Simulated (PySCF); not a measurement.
# CoBr3−: ligand-field states

Aim: compute the ligand-field states of CoBr3−.

Programs: PySCF 2.14.0, with routines of our own; each step states its level. All values are computed. Atoms count from 0.

## Step 1: The system as given

4 atoms, charge -1, states of the metal's open shell are computed; geometry from: model geometry, bond lengths from ionic radii.

## Step 2: Ligand-field states: state-averaged CASSCF

The job: settings as JSON, then the geometry in Å.

```
{"job": {"kind": "lf", "basis": {"metal": "x2c-TZVPall", "ligand": "x2c-SVPall"}, "nevpt": true}, "charge": -1, "metal": "Co", "open_shell": "d7"}
Co     0.000000     0.000000     0.000000
Br     2.425000     0.000000     0.000000
Br    -1.212500     2.100112     0.000000
Br    -1.212500    -2.100112     0.000000
```

With the program's defaults for keys left out, this is: state-averaged CASSCF of the metal d shell, SC-NEVPT2 on the averaged canonical orbitals, state-interaction spin-orbit coupling.

Launch:

```
$ OMP_NUM_THREADS=1 python lf_run.py task.json out
```

One launch serves the whole session: the jobs run in the order shown.

Log:

```text
basis functions 144, electrons 133, active (7e, 5o)
stage 1: DIIS on the effective Fock matrix, level shift 0.30
cycle   1  E = -9194.1504888540  dE = -9.194e+03  max|g| = 4.005e+00
cycle   2  E = -9197.4259513114  dE = -3.275e+00  max|g| = 2.978e+00
cycle   3  E = -9194.6728022784  dE =  2.753e+00  max|g| = 4.411e+00
cycle   4  E = -9202.9231313169  dE = -8.250e+00  max|g| = 1.036e+00
cycle   5  E = -9203.9655708378  dE = -1.042e+00  max|g| = 1.332e-01
cycle   6  E = -9203.9928464956  dE = -2.728e-02  max|g| = 9.348e-02
cycle   7  E = -9204.0300341479  dE = -3.719e-02  max|g| = 7.070e-02
cycle   8  E = -9204.0214394530  dE =  8.595e-03  max|g| = 5.958e-02
cycle   9  E = -9204.0022238994  dE =  1.922e-02  max|g| = 9.050e-02
cycle  10  E = -9203.9592186530  dE =  4.301e-02  max|g| = 1.334e-01
cycle  11  E = -9203.7537633942  dE =  2.055e-01  max|g| = 3.196e-01
cycle  12  E = -9203.1657184278  dE =  5.880e-01  max|g| = 6.491e-01
cycle  13  E = -9202.3572358717  dE =  8.085e-01  max|g| = 1.053e+00
cycle  14  E = -9201.5710163353  dE =  7.862e-01  max|g| = 1.562e+00
cycle  15  E = -9201.2679037768  dE =  3.031e-01  max|g| = 1.739e+00
stage 2: quasi-Newton rotations from the point of smallest gradient
cycle  17  E = -9204.0360257611  dE = -1.459e-02  max|g| = 2.434e-02
cycle  18  E = -9204.0364320511  dE = -4.063e-04  max|g| = 1.168e-02
cycle  19  E = -9204.0364903643  dE = -5.831e-05  max|g| = 3.553e-03
cycle  20  E = -9204.0365018238  dE = -1.146e-05  max|g| = 4.635e-04
cycle  21  E = -9204.0365023680  dE = -5.442e-07  max|g| = 2.139e-04
cycle  22  E = -9204.0365024431  dE = -7.515e-08  max|g| = 4.518e-05
cycle  23  E = -9204.0365024463  dE = -3.205e-09  max|g| = 9.580e-06
converged average energy = -9204.0365024463

 mult deg   label        CASSCF/cm-1   NEVPT2/cm-1
   4   1   4A2'                0.0           0.0
   4   2   4E''              476.3         632.1
   4   2   4E'              1760.2        2446.6
   4   1   4A1''            2625.5        3606.5
   4   1   4A2''            2668.2        3642.4
   4   2   4E''            17987.2       15266.7
   2   2   2E'             18141.4       16847.7
   2   1   2A2''           18628.4       17558.0
   2   1   2A1''           18728.5       17649.2
   2   2   2E'             19350.9       18466.3
   2   2   2E''            19824.1       19079.4
   2   1   2A1'            19921.4       19137.0
   2   2   2E''            21823.2       19479.9
   2   2   2E''            24078.0       20149.3
   2   1   2A2'            24104.6       20157.5
   4   1   4A2'            22893.1       21941.3
   2   2   2E'             24341.9       22986.1
   2   1   2A1'            26279.3       23497.4
   2   1   2A1''           25674.8       24701.9
   2   1   2A2''           25765.8       24794.8
   2   2   2E'             26626.8       25789.9
   2   2   2E'             28324.3       25839.5
   2   2   2E''            28299.6       25969.8
   2   2   2E''            27186.7       26479.4
   2   1   2A2'            27445.8       26735.5
   2   1   2A1''           42039.4       37108.7
   2   1   2A2''           42208.5       37277.7
   2   2   2E'             43465.1       39000.6
   2   2   2E''            44381.0       40375.2
   2   1   2A2'            44707.6       40894.5
   2   2   2E'             64793.8       55961.6
   2   2   2E''            68769.8       61228.2
   2   1   2A1'            70392.1       63175.6

spin-orbit levels / cm-1
      0.00  x2  4A2' 0.71 4E'' 0.28
    164.55  x2  4A2' 0.69 4E'' 0.29
    777.12  x2  4E'' 0.94 4E' 0.05
   1228.87  x2  4E'' 0.64 4A2' 0.30 4E' 0.05
   1236.33  x2  4E'' 0.95
   1702.72  x2  4E'' 0.73 4A2' 0.26
   2371.98  x2  4E' 0.94
   2784.07  x2  4E' 0.88 4E'' 0.05 4A1'' 0.03
   3152.28  x2  4E' 0.90 4E'' 0.06
   3369.63  x2  4A1'' 0.51 4A2'' 0.49
   3485.01  x2  4E' 0.96 4E'' 0.04
   3964.22  x2  4A1'' 0.50 4A2'' 0.44 4E' 0.06
   4462.47  x2  4A2'' 0.50 4A1'' 0.44 4E' 0.06
   4890.43  x2  4A2'' 0.49 4A1'' 0.47 4E' 0.04
  15522.81  x2  4E'' 1.00
  15615.70  x2  4E'' 0.98
  15720.64  x2  4E'' 0.97
  15897.56  x2  4E'' 0.98
  17042.58  x2  2E' 0.94 2E'' 0.06
  17268.41  x2  2E' 0.74 2A2'' 0.15 2A1'' 0.10
  17991.18  x2  2A2'' 0.46 2A1'' 0.37 2E' 0.16
  18247.97  x2  2A1'' 0.42 2A2'' 0.31 2E' 0.25
  18784.55  x2  2E' 0.78 2E'' 0.21
  19108.69  x2  2E' 0.82 2A1'' 0.10 2A2'' 0.07
  19216.83  x2  2E'' 0.51 2A1' 0.48
  19704.74  x2  2E'' 0.70 2E' 0.20 2E'' 0.09
  19735.99  x2  2E'' 1.00
  19954.24  x2  2A1' 0.49 2E'' 0.47 2A2' 0.03
  20099.04  x2  2E'' 0.86 2E'' 0.08
  20448.80  x2  2E'' 0.94 2E' 0.06
```

Run time: 13 s. Hardware: 1 thread of Arm Neoverse V2, shared host; peak memory 0.36 GiB.

Key values:

```tsv
quantity	value
spin-orbit constant ζ	496 cm⁻¹
```

Powder susceptibility:

```tsv
T (K)	χT (cm³ K/mol)	μ(eff)
2	2.641	4.60
5	2.698	4.64
10	2.793	4.73
20	2.982	4.88
30	3.171	5.04
50	3.521	5.31
75	3.850	5.55
100	4.060	5.70
150	4.282	5.85
200	4.396	5.93
250	4.469	5.98
300	4.519	6.01
```

## Step 3: Ligand-field states: state-averaged CASSCF (pyramidal angle at 95°)

The job: settings as JSON, then the geometry in Å.

```
{"job": {"kind": "lf", "basis": {"metal": "x2c-TZVPall", "ligand": "x2c-SVPall"}, "nevpt": true, "reuse": true}, "charge": -1, "metal": "Co", "open_shell": "d7"}
Co     0.000000     0.000000     0.000000
Br     2.415772     0.000000    -0.211353
Br    -1.207886     2.092120    -0.211353
Br    -1.207886    -2.092120    -0.211353
```

Method: state-averaged CASSCF of the metal d shell, SC-NEVPT2 on the averaged canonical orbitals, state-interaction spin-orbit coupling.

Log:

```text
basis functions 144, electrons 133, active (7e, 5o)
start from the orbitals of the previous structure
stage 1: DIIS on the effective Fock matrix, level shift 0.30
cycle   1  E = -9203.5707633121  dE = -9.204e+03  max|g| = 1.309e+00
cycle   2  E = -9203.9448412658  dE = -3.741e-01  max|g| = 2.031e-01
cycle   3  E = -9203.8771635053  dE =  6.768e-02  max|g| = 2.145e-01
cycle   4  E = -9203.8576614578  dE =  1.950e-02  max|g| = 2.342e-01
cycle   5  E = -9203.9481326143  dE = -9.047e-02  max|g| = 1.446e-01
cycle   6  E = -9204.0187155335  dE = -7.058e-02  max|g| = 9.852e-02
cycle   7  E = -9203.7610194669  dE =  2.577e-01  max|g| = 3.039e-01
cycle   8  E = -9202.9548244402  dE =  8.062e-01  max|g| = 7.704e-01
cycle   9  E = -9202.1364420094  dE =  8.184e-01  max|g| = 1.161e+00
cycle  10  E = -9201.5437801204  dE =  5.927e-01  max|g| = 1.505e+00
cycle  11  E = -9201.6248513074  dE = -8.107e-02  max|g| = 1.296e+00
cycle  12  E = -9201.6098571724  dE =  1.499e-02  max|g| = 1.299e+00
cycle  13  E = -9201.5798323298  dE =  3.002e-02  max|g| = 1.307e+00
cycle  14  E = -9201.5803886440  dE = -5.563e-04  max|g| = 1.307e+00
cycle  15  E = -9201.6776265374  dE = -9.724e-02  max|g| = 1.266e+00
stage 2: quasi-Newton rotations from the point of smallest gradient
cycle  17  E = -9204.0273943859  dE = -8.679e-03  max|g| = 1.520e-01
cycle  18  E = -9204.0348809384  dE = -7.487e-03  max|g| = 6.318e-03
cycle  19  E = -9204.0349970337  dE = -1.161e-04  max|g| = 3.029e-03
cycle  20  E = -9204.0350112108  dE = -1.418e-05  max|g| = 6.021e-04
cycle  21  E = -9204.0350121665  dE = -9.558e-07  max|g| = 1.807e-04
cycle  22  E = -9204.0350122560  dE = -8.949e-08  max|g| = 6.064e-05
cycle  23  E = -9204.0350122620  dE = -5.934e-09  max|g| = 1.198e-05
cycle  24  E = -9204.0350122624  dE = -4.347e-10  max|g| = 4.385e-06
converged average energy = -9204.0350122624

 mult deg   label        CASSCF/cm-1   NEVPT2/cm-1
   4   1   4A2                 0.0           0.0
   4   2   4E                491.3         661.1
   4   2   4E               1767.2        2480.8
   4   1   4A1              2677.6        3674.6
   4   1   4A2              2696.4        3743.8
   4   2   4E              18016.8       15332.7
   2   2   2E              18158.2       16885.2
   2   1   2A1             18646.5       17601.4
   2   1   2A2             18743.3       17680.4
   2   2   2E              19296.3       18321.0
   2   2   2E              19828.6       19111.6
   2   1   2A1             19942.4       19201.3
   2   2   2E              21915.1       19679.9
   2   1   2A2             24096.6       20231.7
   2   2   2E              23895.1       20717.9
   4   1   4A2             22852.0       21909.1
   2   2   2E              24594.2       22579.9
   2   1   2A1             26409.3       24007.4
   2   1   2A1             25666.7       24373.5
   2   1   2A2             25728.7       24727.3
   2   2   2E              26615.7       25785.5
   2   2   2E              28238.2       25808.3
   2   2   2E              28409.1       26132.7
   2   2   2E              27194.5       26529.8
   2   1   2A2             27444.4       26786.6
   2   1   2A2             42061.4       37167.4
   2   1   2A1             42227.2       37328.6
   2   2   2E              43466.4       39035.1
   2   2   2E              44361.7       40369.0
   2   1   2A2             44690.9       40893.9
   2   2   2E              64812.6       56025.2
   2   2   2E              68759.8       61256.9
   2   1   2A1             70341.6       63154.1

spin-orbit levels / cm-1
      0.00  x2  4A2 0.72 4E 0.28
    163.81  x2  4A2 0.71 4E 0.28
    800.85  x2  4E 0.94 4E 0.06
   1231.89  x2  4E 0.66 4A2 0.29 4E 0.05
   1241.63  x2  4E 0.95
   1692.97  x2  4E 0.72 4A2 0.25
   2415.32  x2  4E 0.93
   2811.03  x2  4E 0.89 4E 0.05
   3171.55  x2  4E 0.90 4E 0.06
   3454.69  x2  4A1 0.52 4A2 0.48
   3499.79  x2  4E 0.96 4E 0.04
   4037.63  x2  4A1 0.54 4A2 0.40 4E 0.06
   4532.70  x2  4A2 0.54 4A1 0.40 4E 0.06
   4955.07  x2  4A2 0.50 4A1 0.46 4E 0.04
  15576.11  x2  4E 1.00
  15680.71  x2  4E 0.99
  15782.68  x2  4E 0.97
  15954.09  x2  4E 0.98
  17068.25  x2  2E 0.94 2E 0.05
  17288.91  x2  2E 0.73 2A1 0.15 2A2 0.11
  17984.94  x2  2A1 0.42 2A2 0.35 2E 0.21
  18255.65  x2  2A2 0.40 2A1 0.32 2E 0.26
  18675.20  x2  2E 0.83 2E 0.15
  18976.64  x2  2E 0.77 2A2 0.12 2A1 0.10
  19255.40  x2  2E 0.53 2A1 0.46
  19703.98  x2  2E 0.82 2E 0.16
  19928.70  x2  2E 0.99
  19995.50  x2  2A1 0.51 2E 0.45
  20624.80  x2  2E 0.88 2E 0.06 2E 0.04
  20697.68  x2  2E 0.87 2E 0.06 4A2 0.04
```

Wall time 11 s (1 thread of Arm Neoverse V2, shared host); peak memory 0.37 GiB.

In short:

```tsv
quantity	value
spin-orbit constant ζ	496 cm⁻¹
```

Powder susceptibility:

```tsv
T (K)	χT (cm³ K/mol)	μ(eff)
2	2.612	4.57
20	2.949	4.86
100	4.012	5.66
300	4.464	5.97
```

## Step 4: Ligand-field states: state-averaged CASSCF (pyramidal angle at 100°)

The job: settings as JSON, then the geometry in Å.

```
{"job": {"kind": "lf", "basis": {"metal": "x2c-TZVPall", "ligand": "x2c-SVPall"}, "nevpt": true, "reuse": true}, "charge": -1, "metal": "Co", "open_shell": "d7"}
Co     0.000000     0.000000     0.000000
Br     2.388159     0.000000    -0.421097
Br    -1.194079     2.068206    -0.421097
Br    -1.194079    -2.068206    -0.421097
```

With the program's defaults for keys left out, this is: state-averaged CASSCF of the metal d shell, SC-NEVPT2 on the averaged canonical orbitals, state-interaction spin-orbit coupling.

Log:

```text
basis functions 144, electrons 133, active (7e, 5o)
start from the orbitals of the previous structure
stage 1: DIIS on the effective Fock matrix, level shift 0.30
cycle   1  E = -9203.5777178005  dE = -9.204e+03  max|g| = 1.253e+00
cycle   2  E = -9203.9353615876  dE = -3.576e-01  max|g| = 2.033e-01
cycle   3  E = -9203.8982305189  dE =  3.713e-02  max|g| = 1.873e-01
cycle   4  E = -9203.9395538017  dE = -4.132e-02  max|g| = 1.530e-01
cycle   5  E = -9204.0175467655  dE = -7.799e-02  max|g| = 8.490e-02
cycle   6  E = -9203.8047557155  dE =  2.128e-01  max|g| = 2.580e-01
cycle   7  E = -9203.2942295292  dE =  5.105e-01  max|g| = 5.576e-01
cycle   8  E = -9202.5856443664  dE =  7.086e-01  max|g| = 9.360e-01
cycle   9  E = -9201.8199884502  dE =  7.657e-01  max|g| = 1.315e+00
cycle  10  E = -9201.6899756565  dE =  1.300e-01  max|g| = 1.339e+00
cycle  11  E = -9201.6248668225  dE =  6.511e-02  max|g| = 1.336e+00
cycle  12  E = -9201.7283783901  dE = -1.035e-01  max|g| = 1.255e+00
cycle  13  E = -9202.2161278289  dE = -4.877e-01  max|g| = 1.067e+00
cycle  14  E = -9202.6743989840  dE = -4.583e-01  max|g| = 8.711e-01
cycle  15  E = -9202.9543675273  dE = -2.800e-01  max|g| = 7.403e-01
stage 2: quasi-Newton rotations from the point of smallest gradient
cycle  17  E = -9204.0263383913  dE = -8.792e-03  max|g| = 1.134e-01
cycle  18  E = -9204.0302939089  dE = -3.956e-03  max|g| = 7.772e-03
cycle  19  E = -9204.0304688517  dE = -1.749e-04  max|g| = 2.416e-03
cycle  20  E = -9204.0304815278  dE = -1.268e-05  max|g| = 5.982e-04
cycle  21  E = -9204.0304825257  dE = -9.979e-07  max|g| = 1.642e-04
cycle  22  E = -9204.0304826117  dE = -8.594e-08  max|g| = 7.181e-05
cycle  23  E = -9204.0304826177  dE = -6.039e-09  max|g| = 1.267e-05
cycle  24  E = -9204.0304826181  dE = -4.311e-10  max|g| = 4.052e-06
converged average energy = -9204.0304826181

 mult deg   label        CASSCF/cm-1   NEVPT2/cm-1
   4   1   4A2                 0.0           0.0
   4   2   4E                526.5         730.9
   4   2   4E               1785.1        2585.4
   4   1   4A1              2699.4        3782.2
   4   1   4A2              2891.8        4144.9
   4   2   4E              18097.3       15543.2
   2   2   2E              18198.7       16990.9
   2   1   2A1             18691.4       17732.6
   2   1   2A2             18780.7       17779.4
   2   2   2E              19155.1       18005.5
   2   2   2E              19828.9       19194.7
   2   1   2A1             19996.6       19402.7
   2   2   2E              22155.4       20152.1
   2   1   2A2             24076.2       20448.7
   2   2   2E              23707.5       20810.1
   4   1   4A2             22726.6       21876.8
   2   2   2E              24976.1       22980.5
   2   1   2A1             25491.3       23972.9
   2   1   2A1             26665.8       24716.4
   2   1   2A2             25860.6       24832.4
   2   2   2E              26578.7       25806.4
   2   2   2E              28194.6       25907.3
   2   2   2E              28511.7       26523.6
   2   2   2E              27205.7       26688.0
   2   1   2A2             27441.5       26977.8
   2   1   2A2             42118.8       37382.0
   2   1   2A1             42275.7       37520.8
   2   2   2E              43463.3       39184.8
   2   2   2E              44300.5       40413.1
   2   1   2A2             44637.2       40959.0
   2   2   2E              64862.9       56289.2
   2   2   2E              68723.6       61452.4
   2   1   2A1             70187.3       63217.8

spin-orbit levels / cm-1
      0.00  x2  4A2 0.73 4E 0.26
    160.91  x2  4A2 0.75 4E 0.24
    864.06  x2  4E 0.94 4E 0.06
   1242.47  x2  4E 0.69 4A2 0.25 4E 0.05
   1249.52  x2  4E 0.95
   1662.66  x2  4E 0.72 4A2 0.24 4E 0.04
   2550.99  x2  4E 0.92
   2899.85  x2  4E 0.90 4E 0.05
   3236.59  x2  4E 0.90 4E 0.06
   3549.54  x2  4E 0.95 4E 0.04
   3691.42  x2  4A1 0.60 4A2 0.38
   4209.92  x2  4A1 0.76 4A2 0.19 4E 0.05
   4804.11  x2  4A2 0.76 4A1 0.19 4E 0.05
   5177.31  x2  4A2 0.60 4A1 0.37 4E 0.03
  15755.18  x2  4E 1.00
  15860.68  x2  4E 0.99
  15966.11  x2  4E 0.98
  16137.25  x2  4E 0.98
  17133.99  x2  2E 0.93 2E 0.04
  17380.45  x2  2E 0.73 2A1 0.14 2A2 0.12
  17947.78  x2  2E 0.42 2A1 0.31 2A2 0.26
  18318.47  x2  2A2 0.40 2A1 0.32 2E 0.26
  18424.92  x2  2E 0.88 2E 0.08
  18749.68  x2  2E 0.56 2A2 0.21 2A1 0.21
  19367.10  x2  2E 0.61 2A1 0.38
  19682.98  x2  2E 0.89 2E 0.08
  20117.61  x2  2A1 0.59 2E 0.38
  20377.84  x2  2E 0.99
  20778.95  x2  2E 0.87 2E 0.06 4A2 0.04
  20962.69  x2  2A2 0.91
```

It took 11 s on 1 thread of Arm Neoverse V2, shared host; peak memory 0.37 GiB.

In short:

```tsv
quantity	value
spin-orbit constant ζ	495 cm⁻¹
```

Powder susceptibility:

```tsv
T (K)	χT (cm³ K/mol)	μ(eff)
2	2.534	4.50
20	2.862	4.78
100	3.888	5.58
300	4.320	5.88
```

(Continued in part 2 of 2.)
